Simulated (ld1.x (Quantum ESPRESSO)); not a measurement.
# Tin: generating and testing a PAW potential, part 2 of 2

Do these settings give a usable potential? It is generated, then checked for transferability, scattering, ghosts and hardness.

ld1.x (Quantum ESPRESSO) 7.5; PBE, scalar-relativistic. Earlier steps stand in the parts before.

## Step 3: Testing the new file in other configurations

Sn.test.in

```
 &input
   title='Sn', zed=50., rel=1, dft='PBE', iswitch=2,
   config='[Kr] 4d10 5s2 5p2'
 /
 &test
   file_pseudo='Sn.UPF', nconf=8,
   configts(1)='4s2 4p6 4d10 5s2 5p2',
   configts(2)='4s2 4p6 4d10 5s2 5p1',
   configts(3)='4s2 4p6 4d10 5s2 5p0',
   configts(4)='4s2 4p6 4d10 5s1 5p0',
   configts(5)='4s2 4p6 4d10 5s1 5p3',
   configts(6)='4s2 4p6 4d9 5s2 5p2',
   configts(7)='4s2 4p5 4d10 5s2 5p2',
   configts(8)='4s2 4p6 4d9 5s2 5p3'
 /
```

On the command line:

```sh
$ ld1.x < Sn.test.in > Sn.test.out
```

Sn.test.out, the pseudopotential blocks, each with the warnings that came before it:

```text
     ---------------------- Testing the pseudopotential ----------------------

     Sn
     scalar relativistic calculation

     atomic number is 50.00   valence charge is 22.00
     dft =SLA  PW   PBX  PBC   lsd =0 sic =0 latt =0  beta=0.20 tr2=1.0E-14
     mesh =1243 r(mesh) = 100.78374 xmin = -7.00 dx = 0.01250

     n l     nl             e AE (Ry)        e PS (Ry)    De AE-PS (Ry)
     1 0     4S   1( 2.00)       -9.84368       -9.84350       -0.00018
     2 1     4P   1( 6.00)       -6.59284       -6.59265       -0.00019
     3 2     4D   1(10.00)       -1.89914       -1.89899       -0.00015
     2 0     5S   1( 2.00)       -0.77532       -0.77532       -0.00000
     3 1     5P   1( 2.00)       -0.27151       -0.27149       -0.00002

     eps = 1.8E-15  iter = 14

     Etot =  -12354.410875 Ry,   -6177.205437 Ha, -168090.323077 eV
     Etotps =  -713.792775 Ry,    -356.896388 Ha,   -9711.645450 eV

     Ekin =     559.412167 Ry,     279.706083 Ha,    7611.190267 eV
     Encl =   -1303.933157 Ry,    -651.966578 Ha,  -17740.914380 eV
     Ehrt =     360.260139 Ry,     180.130069 Ha,    4901.588891 eV
     Ecxc =    -329.531924 Ry,    -164.765962 Ha,   -4483.510227 eV
     (Ecc =     -98.307451 Ry,     -49.153726 Ha,   -1337.541017 eV)

     ---------------------- End of pseudopotential test ----------------------

     ---------------------- Testing the pseudopotential ----------------------

     Sn
     scalar relativistic calculation

     atomic number is 50.00   valence charge is 22.00
     dft =SLA  PW   PBX  PBC   lsd =0 sic =0 latt =0  beta=0.20 tr2=1.0E-14
     mesh =1243 r(mesh) = 100.78374 xmin = -7.00 dx = 0.01250

     n l     nl             e AE (Ry)        e PS (Ry)    De AE-PS (Ry)
     1 0     4S   1( 2.00)      -10.43088      -10.42797       -0.00291
     2 1     4P   1( 6.00)       -7.18006       -7.17663       -0.00343
     3 2     4D   1(10.00)       -2.48469       -2.48242       -0.00226
     2 0     5S   1( 2.00)       -1.30909       -1.30960        0.00051
     3 1     5P   1( 1.00)       -0.75374       -0.75353       -0.00021

     eps = 3.7E-15  iter = 20

     Etot =  -12353.905608 Ry,   -6176.952804 Ha, -168083.448573 eV
     Etotps =  -713.287496 Ry,    -356.643748 Ha,   -9704.770779 eV
     dEtot_ae =       0.505267 Ry
     dEtot_ps =       0.505279 Ry,   Delta E=      -0.000012 Ry

     Ekin =     559.139955 Ry,     279.569977 Ha,    7607.486638 eV
     Encl =   -1291.141107 Ry,    -645.570554 Ha,  -17566.869683 eV
     Ehrt =     347.845181 Ry,     173.922590 Ha,    4732.674783 eV
     Ecxc =    -329.131524 Ry,    -164.565762 Ha,   -4478.062517 eV
     (Ecc =     -98.307451 Ry,     -49.153726 Ha,   -1337.541017 eV)

     ---------------------- End of pseudopotential test ----------------------

     ---------------------- Testing the pseudopotential ----------------------

     Sn
     scalar relativistic calculation

     atomic number is 50.00   valence charge is 22.00
     dft =SLA  PW   PBX  PBC   lsd =0 sic =0 latt =0  beta=0.20 tr2=1.0E-14
     mesh =1243 r(mesh) = 100.78374 xmin = -7.00 dx = 0.01250

     n l     nl             e AE (Ry)        e PS (Ry)    De AE-PS (Ry)
     1 0     4S   1( 2.00)      -11.12662      -11.12002       -0.00660  !
     2 1     4P   1( 6.00)       -7.87557       -7.86768       -0.00789  !
     3 2     4D   1(10.00)       -3.17575       -3.17052       -0.00524  !
     2 0     5S   1( 2.00)       -1.91763       -1.91902        0.00139
     3 1     5P   1( 0.00)       -1.30765       -1.30706       -0.00059

     eps = 9.9E-15  iter = 28

     Etot =  -12352.880119 Ry,   -6176.440059 Ha, -168069.496083 eV
     Etotps =  -712.262136 Ry,    -356.131068 Ha,   -9690.820039 eV
     dEtot_ae =       1.530756 Ry
     dEtot_ps =       1.530639 Ry,   Delta E=       0.000116 Ry

     Ekin =     558.342381 Ry,     279.171190 Ha,    7596.635091 eV
     Encl =   -1275.743589 Ry,    -637.871795 Ha,  -17357.375777 eV
     Ehrt =     333.802293 Ry,     166.901147 Ha,    4541.611563 eV
     Ecxc =    -328.663220 Ry,    -164.331610 Ha,   -4471.690917 eV
     (Ecc =     -98.307451 Ry,     -49.153726 Ha,   -1337.541017 eV)

     ---------------------- End of pseudopotential test ----------------------

     ---------------------- Testing the pseudopotential ----------------------

     Sn
     scalar relativistic calculation

     atomic number is 50.00   valence charge is 22.00
     dft =SLA  PW   PBX  PBC   lsd =0 sic =0 latt =0  beta=0.20 tr2=1.0E-14
     mesh =1243 r(mesh) = 100.78374 xmin = -7.00 dx = 0.01250

     n l     nl             e AE (Ry)        e PS (Ry)    De AE-PS (Ry)
     1 0     4S   1( 2.00)      -12.01256      -12.01899        0.00643  !
     2 1     4P   1( 6.00)       -8.76001       -8.76731        0.00731  !
     3 2     4D   1(10.00)       -4.04706       -4.05150        0.00443
     2 0     5S   1( 1.00)       -2.64311       -2.64151       -0.00160
     3 1     5P   1( 0.00)       -1.96962       -1.96973        0.00011

     eps = 3.9E-15  iter = 27

     Etot =  -12350.603760 Ry,   -6175.301880 Ha, -168038.524645 eV
     Etotps =  -709.985355 Ry,    -354.992678 Ha,   -9659.842868 eV
     dEtot_ae =       3.807115 Ry
     dEtot_ps =       3.807420 Ry,   Delta E=      -0.000305 Ry

     Ekin =     554.329265 Ry,     277.164633 Ha,    7542.033874 eV
     Encl =   -1252.853013 Ry,    -626.426506 Ha,  -17045.933617 eV
     Ehrt =     316.514954 Ry,     158.257477 Ha,    4306.405339 eV
     Ecxc =    -327.976563 Ry,    -163.988281 Ha,   -4462.348464 eV
     (Ecc =     -98.307451 Ry,     -49.153726 Ha,   -1337.541017 eV)

     ---------------------- End of pseudopotential test ----------------------

     ---------------------- Testing the pseudopotential ----------------------

     Sn
     scalar relativistic calculation

     atomic number is 50.00   valence charge is 22.00
     dft =SLA  PW   PBX  PBC   lsd =0 sic =0 latt =0  beta=0.20 tr2=1.0E-14
     mesh =1243 r(mesh) = 100.78374 xmin = -7.00 dx = 0.01250

     n l     nl             e AE (Ry)        e PS (Ry)    De AE-PS (Ry)
     1 0     4S   1( 2.00)       -9.95746       -9.97006        0.01260  !
     2 1     4P   1( 6.00)       -6.70622       -6.72031        0.01409  !
     3 2     4D   1(10.00)       -2.00782       -2.01654        0.00872  !
     2 0     5S   1( 1.00)       -0.83895       -0.83692       -0.00202
     3 1     5P   1( 3.00)       -0.31727       -0.31745        0.00018

     eps = 2.5E-15  iter = 33

     Etot =  -12353.897991 Ry,   -6176.948995 Ha, -168083.344936 eV
     Etotps =  -713.281012 Ry,    -356.640506 Ha,   -9704.682558 eV
     dEtot_ae =       0.512884 Ry
     dEtot_ps =       0.511763 Ry,   Delta E=       0.001121 Ry

     Ekin =     557.430689 Ry,     278.715345 Ha,    7584.230898 eV
     Encl =   -1299.152856 Ry,    -649.576428 Ha,  -17675.875075 eV
     Ehrt =     357.814125 Ry,     178.907063 Ha,    4868.309186 eV
     Ecxc =    -329.372971 Ry,    -164.686486 Ha,   -4481.347567 eV
     (Ecc =     -98.307451 Ry,     -49.153726 Ha,   -1337.541017 eV)

     ---------------------- End of pseudopotential test ----------------------

     BEWARE! Errors in PS-KS equations
     Warning: n=1, l=0 expected 0 nodes, found 1
     Warning: n=2, l=0 expected 1 nodes, found 2
     Warning: n=2, l=1 expected 0 nodes, found 1
     ---------------------- Testing the pseudopotential ----------------------

     Sn
     scalar relativistic calculation

     atomic number is 50.00   valence charge is 22.00
     dft =SLA  PW   PBX  PBC   lsd =0 sic =0 latt =0  beta=0.20 tr2=1.0E-14
     mesh =1243 r(mesh) = 100.78374 xmin = -7.00 dx = 0.01250

     n l     nl             e AE (Ry)        e PS (Ry)    De AE-PS (Ry)
     1 0     4S   1( 2.00)      -10.96610       -7.60799       -3.35810  !
     2 1     4P   1( 6.00)       -7.69433       -8.15251        0.45819  !
     3 2     4D   1( 9.00)       -2.93573       -2.91067       -0.02505  !
     2 0     5S   1( 2.00)       -1.48133       -0.09349       -1.38784  !
     3 1     5P   1( 2.00)       -0.87023       -0.05748       -0.81276  !

     eps = 1.7E-16  iter = 35

     Etot =  -12352.008099 Ry,   -6176.004049 Ha, -168057.631642 eV
     Etotps =  -373.451373 Ry,    -186.725686 Ha,   -5081.064776 eV
     dEtot_ae =       2.402776 Ry
     dEtot_ps =     340.341402 Ry,   Delta E=    -337.938626 Ry

     Ekin =     -90.629060 Ry,     -45.314530 Ha,   -1233.071177 eV
     Encl =       0.000000 Ry,       0.000000 Ha,       0.000000 eV
     Ehrt =       0.000000 Ry,       0.000000 Ha,       0.000000 eV
     Ecxc =    -282.822313 Ry,    -141.411156 Ha,   -3847.993599 eV
     (Ecc =     -98.307451 Ry,     -49.153726 Ha,   -1337.541017 eV)

     ---------------------- End of pseudopotential test ----------------------

     BEWARE! Errors in PS-KS equations
     ---------------------- Testing the pseudopotential ----------------------

     Sn
     scalar relativistic calculation

     atomic number is 50.00   valence charge is 22.00
     dft =SLA  PW   PBX  PBC   lsd =0 sic =0 latt =0  beta=0.20 tr2=1.0E-14
     mesh =1243 r(mesh) = 100.78374 xmin = -7.00 dx = 0.01250

     n l     nl             e AE (Ry)        e PS (Ry)    De AE-PS (Ry)
     1 0     4S   1( 2.00)      -11.06031      -13.84660        2.78629  !
     2 1     4P   1( 5.00)       -7.77986       -7.38206       -0.39779  !
     3 2     4D   1(10.00)       -3.00090       -3.17674        0.17584  !
     2 0     5S   1( 2.00)       -1.48914       -0.30013       -1.18901  !
     3 1     5P   1( 2.00)       -0.87330       -0.20021       -0.67308  !

     eps = 9.1E-15  iter = 18

     Etot =  -12347.243128 Ry,   -6173.621564 Ha, -167992.800913 eV
     Etotps =  -380.193938 Ry,    -190.096969 Ha,   -5172.802049 eV
     dEtot_ae =       7.167747 Ry
     dEtot_ps =     333.598837 Ry,   Delta E=    -326.431090 Ry

     Ekin =     -97.371625 Ry,     -48.685813 Ha,   -1324.808450 eV
     Encl =       0.000000 Ry,       0.000000 Ha,       0.000000 eV
     Ehrt =       0.000000 Ry,       0.000000 Ha,       0.000000 eV
     Ecxc =    -282.822313 Ry,    -141.411156 Ha,   -3847.993599 eV
     (Ecc =     -98.307451 Ry,     -49.153726 Ha,   -1337.541017 eV)

     ---------------------- End of pseudopotential test ----------------------
```

3 tests gave no usable energy difference (4s2 4p6 4d9 5s2 5p2; 4s2 4p5 4d10 5s2 5p2; 4s2 4p6 4d9 5s2 5p3); the test run stopped with "negative rho".

Excitation and ionisation energies from 4s2 4p6 4d10 5s2 5p2, with the error of the potential.

| valence configuration | charge | ΔE all-electron (eV) | error AE − PS (meV) |
| --- | --- | --- | --- |
| 4s2 4p6 4d10 5s2 5p1 | +1 | 6.875 | -0.2 |
| 4s2 4p6 4d10 5s2 5p0 | +2 | 20.827 | +1.6 |
| 4s2 4p6 4d10 5s1 5p0 | +3 | 51.798 | -4.1 |
| 4s2 4p6 4d10 5s1 5p3 | 0 | 6.978 | +15 |

## Step 4: Scattering by logarithmic derivatives

Taken from the files of the generation run. The phase is arctan(r·u′/u) with u = r·R, unwrapped, with energies in Ry. A pole is an energy at which the radial function vanishes at the test radius. The pseudo phase is shifted by a multiple of π to meet the all-electron one at the reference energy. Levels narrower than the energy grid can be missing from the poles. Left out: p, d, where the overlap operator is not positive , so their phases aren't trusted. The last column is the largest difference on the grid between −1 and +1 Ry.

```tsv
channel	radius (bohr)	reference (Ry)	poles AE	poles PS	window around the reference with phases within 0.05 rad (Ry)	largest difference near zero (rad)
s	1.86	-0.78	-9.75	-9.75	the whole range	0.000
```

Phases (rad) along the scan:

```csv
E (Ry),s AE,s PS
-12.00,1.386,1.386
-11.52,1.377,1.377
-11.04,1.363,1.363
-10.56,1.335,1.335
-10.08,1.165,1.165
-9.60,-1.662,-1.662
-9.12,-1.729,-1.729
-8.64,-1.751,-1.751
-8.16,-1.766,-1.766
-7.68,-1.779,-1.779
-7.20,-1.791,-1.791
-6.72,-1.804,-1.804
-6.24,-1.818,-1.818
-5.76,-1.833,-1.833
-5.28,-1.851,-1.851
-4.80,-1.872,-1.872
-4.32,-1.897,-1.897
-3.84,-1.928,-1.928
-3.36,-1.967,-1.967
-2.88,-2.019,-2.019
-2.40,-2.090,-2.090
-1.92,-2.192,-2.192
-1.44,-2.352,-2.352
-0.96,-2.613,-2.613
-0.48,-3.030,-3.030
0.00,-3.538,-3.539
0.48,-3.940,-3.941
0.96,-4.189,-4.190
1.44,-4.342,-4.343
1.92,-4.442,-4.443
2.40,-4.512,-4.513
2.88,-4.564,-4.564
3.36,-4.604,-4.605
3.84,-4.636,-4.637
4.32,-4.663,-4.664
4.80,-4.686,-4.688
```

## Step 5: Plane-wave convergence, by spherical Bessel functions

A separate test, outside the generator: the pseudo-atom's Hamiltonian at the reference potential is diagonalised in spherical Bessel functions j_l(qr) that vanish at 20 bohr, with q² up to the cutoff.

No cutoffs are read. The overlap operator is not positive in p, d (lowest eigenvalue -4.877), so the test is not defined there. The ghost test is not conclusive.

## Step 6: What came out

What follows sums up all 2 parts.

| quantity | value |
| --- | --- |
| cutoffs | not determined |
| bound ghosts | not determined |
| largest test error (AE − PS) | +15 meV, for 4s2 4p6 4d10 5s1 5p3 (3 tests unsolved) |
| largest phase difference near zero energy, channels read | 0.000 rad |
| lowest eigenvalue of the overlap (Bessel basis) | -4.877 (d) |

**Reading.** The overlap operator is not positive definite in p, d, so a plane-wave run would break down once the basis is large enough. By total energies transferability is good where solved: the largest error is 15 meV on 7.0 eV, for 4s2 4p6 4d10 5s1 5p3. The test run broke off, so later configurations gave nothing; the verdict rests on few tests. No cutoffs are read. Ghosts could not be judged. Near zero energy the phases of the channels with partial waves that could be evaluated agree within 0.001 rad. These are tests on the free atom; a crystal test is still owed.

Cost: the run behind this took 3.8 s (wall time) on one thread of Arm Neoverse V1. The machine was shared with other jobs.
